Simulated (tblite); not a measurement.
# C7H11ClO2: telling isomers apart by computed NMR

Computed with tblite 0.8.0 (tight binding) and PySCF 2.14.0 (DFT, with response routines of our own); each step states its level. Atoms count from 0 throughout.

## 1. The molecule as given

21 atoms, charge 0, multiplicity 1; geometry from: MMFF94s geometry. This is the first candidate.

Bonds of the start (Å): C0–C1 1.34, C0–H10 1.10, C0–H11 1.08, C1–C2 1.52, C1–H12 1.08, C2–C8 1.53, C2–H13 1.10, C2–O3 1.45, C4–C5 1.53, C4–H14 1.10, C4–H15 1.10, C5–C8 1.52, C5–H16 1.10, C5–O6 1.44, C7–H17 1.09, C7–H18 1.09, C7–H19 1.10, C8–Cl9 1.77, C8–H20 1.10, O3–C4 1.45, O6–C7 1.43.

## 2. GFN2-xTB relaxation, isomer A, conformer 1

What the job is given:

```
{"job": {"xc": "GFN2-xTB", "basis": "xTB", "kind": "relax"}, "charge": 0, "multiplicity": 1}
C     -3.234800    -0.980600     0.187400
C     -2.573700     0.011700    -0.430200
C     -1.072100     0.225200    -0.461900
O     -0.849900     1.597600    -0.041200
C      0.358100     1.607700     0.759700
C      1.035200     0.252300     0.583200
O      1.842300     0.310400    -0.607200
C      3.116100    -0.310200    -0.439400
C     -0.178400    -0.640200     0.421200
Cl     0.160500    -2.243400    -0.253000
H     -4.331000    -1.013800     0.131400
H     -2.760800    -1.776400     0.743700
H     -3.151100     0.756400    -0.953600
H     -0.755300     0.176400    -1.516100
H      0.976900     2.454000     0.418900
H      0.060700     1.777700     1.805700
H      1.649400     0.006800     1.465900
H      3.630300    -0.288500    -1.403800
H      3.705200     0.234100     0.300100
H      3.007000    -1.357600    -0.132000
H     -0.643400    -0.782700     1.410100
```

On the command line:

```bash
$ OMP_NUM_THREADS=1 python ens_run.py task.json out
```

This one command runs the whole study; its stages follow in the order run.

Q: Estimate the wall time of this first job on 1 thread of Intel Xeon Platinum 8259CL at 2.50GHz, shared host.

About 3.1 s.
